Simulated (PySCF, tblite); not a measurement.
# C4H10BNSi: geometry, infrared bands and NMR shifts

Aim: predict the infrared bands and NMR shifts of C4H10BNSi (`B[C@H](C#C)[SiH2]NC`).

Programs: tblite 0.8.0 and PySCF 2.14.0, with density-fitted response routines of our own. Each step states its level of theory. These are calculated values for one molecule in the gas phase, unless marked as measured. Atoms count from 0, in the outputs and in this text.

## 1. The starting structure

17 atoms, charge 0, multiplicity 1; geometry from: force field or distance geometry start.

Bonds of the start (Å): B0–C1 1.61, C1–C2 1.44, C2–C3 1.23, C1–Si4 1.85, Si4–N5 1.79, N5–C6 1.44, B0–H7 1.19, B0–H8 1.20, C1–H9 1.12, C3–H10 1.06, Si4–H11 1.49, Si4–H12 1.47, N5–H13 1.03, C6–H14 1.09, C6–H15 1.11, C6–H16 1.13.

## 2. Geometry optimisation with GFN2-xTB

The job: settings as JSON, then the geometry in Å.

```
{"job": {"kind": "relax", "xc": "GFN2-xTB", "basis": "xTB"}, "charge": 0, "multiplicity": 1}
B     -1.512600    -1.628400     1.124500
C     -1.265900    -0.052800     0.898900
C     -2.385400     0.486400     0.164300
C     -3.346300     0.938400    -0.454500
Si     0.277600     0.107400    -0.108100
N      1.646400     0.792900     0.824500
C      2.861300     0.283500     0.237300
H     -0.504600    -2.259900     1.231300
H     -2.347000    -2.093700     0.406600
H     -1.147100     0.431300     1.900800
H     -4.191400     1.304100    -0.981900
H      0.725600    -1.270200    -0.474000
H      0.059900     0.814000    -1.377900
H      1.614700     1.813400     0.928200
H      2.938500     0.509900    -0.829800
H      3.731700     0.675200     0.811600
H      2.837600    -0.839600     0.337800
```

On the command line:

```bash
OMP_NUM_THREADS=1 python probes_run.py task.json out
```

This one command runs all jobs of the session in turn.

Log:

```text
step      E/eV     max force
  0    -529.01528    3.119
  1    -529.08980    8.156
  2    -529.39571    1.339
  3    -529.47618    0.916
  4    -529.56721    0.610
  5    -529.60517    0.459
  6    -529.62654    0.345
  7    -529.64389    0.428
  8    -529.67024    0.506
  9    -529.70068    0.496
 10    -529.73524    0.430
 11    -529.77091    0.446
 12    -529.80419    0.534
 13    -529.82943    0.490
 14    -529.84635    0.269
 15    -529.85669    0.242
 16    -529.86588    0.287
 17    -529.87744    0.417
 18    -529.88981    0.375
 19    -529.89962    0.215
 20    -529.90528    0.183
 21    -529.90928    0.264
 22    -529.91325    0.251
 23    -529.91751    0.185
 24    -529.92171    0.122
 25    -529.92369    0.123
 26    -529.92640    0.144
 27    -529.92982    0.162
 28    -529.93407    0.186
 29    -529.93766    0.163
 30    -529.94028    0.161
 31    -529.94252    0.135
 32    -529.94488    0.156
 33    -529.94732    0.154
 34    -529.94955    0.102
 35    -529.95139    0.093
 36    -529.95299    0.109
 37    -529.95459    0.111
 38    -529.95640    0.116
 39    -529.95859    0.134
 40    -529.96094    0.117
 41    -529.96308    0.131
 42    -529.96507    0.108
 43    -529.96699    0.104
 44    -529.96889    0.150
 45    -529.97110    0.137
 46    -529.97338    0.150
 47    -529.97558    0.128
 48    -529.97738    0.093
 49    -529.97901    0.100
 50    -529.98042    0.088
 51    -529.98187    0.107
 52    -529.98294    0.071
 53    -529.98398    0.064
 54    -529.98457    0.065
 55    -529.98532    0.077
 56    -529.98615    0.085
 57    -529.98715    0.100
 58    -529.98826    0.101
 59    -529.98942    0.086
 60    -529.99044    0.082
 61    -529.99122    0.069
 62    -529.99210    0.090
 63    -529.99303    0.079
 64    -529.99456    0.083
 65    -529.99558    0.079
 66    -529.99704    0.075
 67    -529.99793    0.076
 68    -529.99867    0.074
 69    -529.99940    0.075
 70    -530.00034    0.093
 71    -530.00160    0.113
 72    -530.00292    0.104
 73    -530.00363    0.062
 74    -530.00406    0.052
 75    -530.00449    0.049
 76    -530.00489    0.038
 77    -530.00523    0.038
 78    -530.00549    0.037
 79    -530.00570    0.039
 80    -530.00591    0.042
 81    -530.00611    0.028
 82    -530.00627    0.030
 83    -530.00637    0.022
 84    -530.00646    0.021
 85    -530.00658    0.036
 86    -530.00675    0.034
 87    -530.00693    0.033
 88    -530.00706    0.025
 89    -530.00714    0.030
 90    -530.00722    0.025
 91    -530.00734    0.023
 92    -530.00742    0.022
 93    -530.00748    0.017
 94    -530.00752    0.020
 95    -530.00760    0.024
 96    -530.00771    0.027
 97    -530.00784    0.024
 98    -530.00792    0.017
 99    -530.00796    0.016
100    -530.00800    0.017
101    -530.00808    0.024
102    -530.00819    0.027
103    -530.00832    0.020
104    -530.00841    0.037
105    -530.00843    0.089
106    -530.00849    0.012
107    -530.00851    0.013
108    -530.00855    0.018
109    -530.00856    0.013
110    -530.00859    0.015
111    -530.00863    0.020
112    -530.00867    0.027
113    -530.00871    0.020
114    -530.00873    0.011
115    -530.00874    0.010
```

Relaxation path: (not every step is listed)

```csv
step,energy from step 0 (eV),largest force (eV/Å)
0,0.0000,3.1194
1,-0.0745,8.1562
2,-0.3804,1.3387
3,-0.4609,0.9156
4,-0.5519,0.6097
5,-0.5899,0.4593
6,-0.6113,0.3450
7,-0.6286,0.4280
8,-0.6550,0.5065
18,-0.8745,0.3754
28,-0.9188,0.1857
38,-0.9411,0.1157
48,-0.9621,0.0934
58,-0.9730,0.1007
68,-0.9834,0.0739
78,-0.9902,0.0372
88,-0.9918,0.0245
98,-0.9926,0.0167
108,-0.9933,0.0181
110,-0.9933,0.0149
111,-0.9934,0.0196
112,-0.9934,0.0275
113,-0.9934,0.0203
114,-0.9935,0.0110
115,-0.9935,0.0103
```

Close pairs (by a distance rule), those that changed most:

| bond | before (Å) | after (Å) | change (Å) |
| --- | --- | --- | --- |
| C1–Si4 | 1.850 | 1.940 | +0.090 |
| Si4–N5 | 1.793 | 1.716 | -0.076 |
| B0–C1 | 1.611 | 1.545 | -0.066 |
| C6–H16 | 1.128 | 1.087 | -0.041 |
| C2–C3 | 1.229 | 1.198 | -0.031 |
| Si4–H11 | 1.494 | 1.467 | -0.027 |
| C1–H9 | 1.119 | 1.093 | -0.026 |
| B0–H8 | 1.195 | 1.171 | -0.024 |

The end geometry stands in the next job.

## 3. Infrared spectrum with GFN2-xTB

The job: settings as JSON, then the geometry in Å.

```
{"job": {"kind": "ir", "xc": "GFN2-xTB", "basis": "xTB"}, "charge": 0, "multiplicity": 1}
B     -1.503521    -1.586023     1.168310
C     -1.293035    -0.093699     0.829257
C     -2.357036     0.554196     0.111546
C     -3.249016     1.101064    -0.472181
Si     0.269941    -0.190500    -0.315946
N      1.555569     0.412422     0.647739
C      2.919430     0.466581     0.176867
H     -0.938433    -2.064437     2.074838
H     -2.192409    -2.250180     0.494041
H     -1.016997     0.526626     1.685247
H     -4.040760     1.569316    -0.976129
H      0.676410    -1.545912    -0.703887
H     -0.040608     0.555778    -1.547898
H      1.368175     1.147262     1.314422
H      3.123676     1.371323    -0.404655
H      3.609926     0.430827     1.020830
H      3.101690    -0.392616    -0.462850
```

Log:

```text
mode    cm-1     km/mol
  1     -41.0      0.52
  2      82.0      1.13
  3     119.3      0.91
  4     143.6      0.07
  5     154.7      2.41
  6     171.0      0.31
  7     207.6      0.53
  8     291.0      5.17
  9     317.2      0.72
 10     395.2      5.06
 11     429.5      0.90
 12     483.6    114.28
 13     517.6     61.24
 14     577.9      9.65
 15     603.5     49.75
 16     643.3     19.75
 17     692.7      7.66
 18     743.3    254.70
 19     797.3      5.99
 20     818.8     93.60
 21     820.4     13.99
 22     838.4    365.69
 23     958.2    170.39
 24    1032.6     50.14
 25    1065.4     28.69
 26    1087.8     22.49
 27    1108.7      1.61
 28    1158.7     86.05
 29    1193.3     73.00
 30    1262.4     63.75
 31    1357.4     83.82
 32    1421.2      1.43
 33    1490.4      4.56
 34    1500.8      2.81
 35    2171.2    385.15
 36    2238.5    223.82
 37    2281.4     54.14
 38    2628.5    138.87
 39    2658.8    150.25
 40    2922.3     66.79
 41    2935.6     52.26
 42    2982.5     47.71
 43    3042.9     27.49
 44    3394.0      1.20
 45    3431.7      7.19
```

Which atoms move in the most intense modes:

| cm⁻¹ | km/mol | atoms |
| --- | --- | --- |
| 484 | 114.3 | H13 66 %, N5 18 % |
| 743 | 254.7 | H11 42 %, H12 41 % |
| 838 | 365.7 | H12 21 %, H11 20 %, H8 17 %, H7 15 % |
| 958 | 170.4 | C1 50 %, H8 13 %, B0 11 %, H9 11 % |
| 2171 | 385.1 | H12 86 %, H11 11 % |
| 2238 | 223.8 | H11 86 %, H12 11 % |
| 2628 | 138.9 | H7 55 %, H8 41 % |
| 2659 | 150.2 | H8 51 %, H7 38 %, B0 11 % |

## 4. Nuclear shieldings: PBE0/pcSseg-1

The job, as its differences from that of step 3:

```diff
@@ -1,2 +1,2 @@
-{"job": {"kind": "ir", "xc": "GFN2-xTB", "basis": "xTB"}, "charge": 0, "multiplicity": 1}
+{"job": {"kind": "nmr", "xc": "PBE0", "basis": "pcSseg-1"}, "charge": 0, "multiplicity": 1}
 B     -1.503521    -1.586023     1.168310
```

Method: GIAO PBE0/pcSseg-1 NMR shielding, non-relativistic, gas phase.

Log:

```text
coarse grid: 14320 points
cycle   1  E = -526.8983977431  dE =  6.650e-01  |g| = 4.935e-01  |ddm| = 3.781e+00
cycle   2  E = -526.8891000643  dE =  9.298e-03  |g| = 5.488e-01  |ddm| = 1.202e+00
cycle   3  E = -526.9574472607  dE = -6.835e-02  |g| = 9.478e-02  |ddm| = 6.759e-01
cycle   4  E = -526.9592199329  dE = -1.773e-03  |g| = 3.164e-02  |ddm| = 1.231e-01
cycle   5  E = -526.9594049040  dE = -1.850e-04  |g| = 1.650e-02  |ddm| = 3.652e-02
cycle   6  E = -526.9594662074  dE = -6.130e-05  |g| = 4.875e-03  |ddm| = 1.482e-02
cycle   7  E = -526.9594721084  dE = -5.901e-06  |g| = 6.758e-04  |ddm| = 4.315e-03
final grid: 132680 points
cycle   8  E = -526.9982679405  dE = -3.408e-05  |g| = 7.706e-03  |ddm| = 4.202e-02
cycle   9  E = -526.9982622465  dE =  5.694e-06  |g| = 9.248e-03  |ddm| = 1.643e-02
cycle  10  E = -526.9982825317  dE = -2.029e-05  |g| = 1.487e-03  |ddm| = 9.182e-03
cycle  11  E = -526.9982830081  dE = -4.764e-07  |g| = 4.344e-04  |ddm| = 1.342e-03
cycle  12  E = -526.9982830484  dE = -4.030e-08  |g| = 1.751e-04  |ddm| = 4.643e-04
cycle  13  E = -526.9982830554  dE = -7.017e-09  |g| = 3.275e-05  |ddm| = 1.661e-04
cycle  14  E = -526.9982830556  dE = -2.368e-10  |g| = 7.304e-06  |ddm| = 3.436e-05
converged SCF energy = -526.9982830556

GIAO shielding tensors (ppm)
atom      isotropic    diamagn.    paramagn.     s11        s22        s33       span
  0 B       23.933     192.120    -168.187    -41.697    -16.309    129.806    171.504
  1 C      155.353     256.265    -100.912    127.053    151.026    187.981     60.928
  2 C       97.007     259.119    -162.112     -7.022      3.009    295.034    302.056
  3 C      112.995     257.834    -144.839     40.734     54.315    243.935    203.201
  4 Si     387.573     881.797    -494.224    326.489    373.432    462.798    136.309
  5 N      246.668     325.140     -78.471    208.773    249.940    281.292     72.519
  6 C      154.011     240.910     -86.899    130.066    144.133    187.832     57.766
  7 H       24.555      29.720      -5.165     18.271     26.698     28.695     10.424
  8 H       24.549      29.219      -4.670     17.807     27.618     28.223     10.416
  9 H       28.654      32.171      -3.517     24.040     29.270     32.651      8.611
 10 H       30.104      34.534      -4.430     25.084     25.353     39.876     14.792
 11 H       27.234      31.200      -3.966     24.472     25.883     31.346      6.874
 12 H       26.708      30.808      -4.099     23.253     25.529     31.343      8.090
 13 H       31.778      34.875      -3.097     21.962     32.422     40.950     18.988
 14 H       28.804      27.313       1.491     23.449     26.903     36.059     12.610
 15 H       28.753      26.517       2.236     23.528     26.601     36.130     12.602
 16 H       29.285      28.276       1.010     25.288     27.469     35.099      9.810
```

Wall time 26 s (1 thread of Arm Neoverse V1, shared host); peak memory 0.8 GiB.

Shifts follow as δ = σ(reference) − σ, with reference shieldings (ppm) from runs at the same level and on the same kind of geometry: 1H TMS 31.72, 13C TMS 186.9, 29Si TMS 349.2, 15N NH3 267.7, 11B BF3·OEt2 100.1. The references are single molecules in the gas phase, so shifts against H2O, NH3, PH3, H3PO4 or CFCl3 are not on the usual liquid scales and can be off by tens of ppm. Atoms listed in one row are averaged.

```
        atoms                                          environment  σ (ppm)  δ (ppm)  δ scaled to CDCl3
           C2                                        alkyne carbon     97.0     89.9               85.8
           C3                               terminal alkyne carbon    113.0     73.9               70.2
           C6                            methyl carbon bonded to N    154.0     32.9               30.2
           C1                propargylic sp3 CH bonded to B and Si    155.4     31.6               28.9
       H7, H8                      hydrogen on a boron bonded to C    24.55     7.16                  –
          H12                 hydrogen on a silicon bonded to C, N    26.71     5.01                  –
          H11                 hydrogen on a silicon bonded to C, N    27.23     4.48                  –
           H9  hydrogen on a propargylic sp3 CH bonded to B and Si    28.65     3.06               2.99
H14, H15, H16              hydrogen on a methyl carbon bonded to N    28.95     2.77               2.72
          H10                 hydrogen on a terminal alkyne carbon    30.10     1.61               1.63
          H13               hydrogen on a nitrogen bonded to C, Si    31.78    -0.06                  –
           B0                               boron bonded to C, 2 H     23.9     76.1                  –
          Si4                          silicon bonded to C, N, 2 H    387.6    -38.4                  –
           N5                          nitrogen bonded to C, Si, H    246.7     21.1                  –
```

The scaled column applies a straight-line fit of computed shieldings to shifts measured in CDCl3 (root-mean-square error 0.16 ppm for H, 1.9 ppm for C).

The run also stored atomic charges by several schemes (e):

```
atoms  Mulliken    IAO  Hirshfeld  ESP fit
   B0      0.20   0.04       0.13     0.39
   C1     -0.72  -0.51      -0.15    -0.46
   C2      0.32  -0.02      -0.05     0.27
   C3     -0.41  -0.28      -0.14    -0.65
  Si4      0.81   0.94       0.39     0.48
   N5     -0.69  -0.67      -0.24    -0.63
   C6     -0.09  -0.30      -0.07    -0.12
```

Mayer bond orders: B0–C1 1.01, C1–C2 1.00, C2–C3 2.50, C1–Si4 0.77, Si4–N5 1.02, N5–C6 0.97.

## 5. What came out

```
                                                              quantity                                          value
                             strongest single infrared mode (GFN2-xTB)                          2171 cm⁻¹, 385 km/mol
                                          zero-point energy (GFN2-xTB)                                  78.9 kcal/mol
                                13C shifts against TMS (PBE0/pcSseg-1)                     89.9, 73.9, 32.9, 31.6 ppm
1H shifts against TMS (PBE0/pcSseg-1, means over atoms taken as alike)  7.16, 5.01, 4.48, 3.06, 2.77, 1.61, -0.06 ppm
                           11B shifts against BF3·OEt2 (PBE0/pcSseg-1)                                       76.1 ppm
                               29Si shifts against TMS (PBE0/pcSseg-1)                                      -38.4 ppm
                                15N shifts against NH3 (PBE0/pcSseg-1)                                       21.1 ppm
```

The optimisation took 115 steps and gained 0.993 eV; among the close pairs (by a distance rule), C1–Si4 changed most, from 1.850 to 1.940 Å. The lowest mode is imaginary (41i cm⁻¹), so the xTB geometry is not a minimum. The strongest single mode, at 2171 cm⁻¹, moves mainly H12. Unscaled tight-binding wavenumbers are off by several per cent, some by more. Its intensities can rank the bands wrongly. At PBE0/pcSseg-1: Shielding is most anisotropic at C2 (span 302 ppm, paramagnetic term -162 ppm).
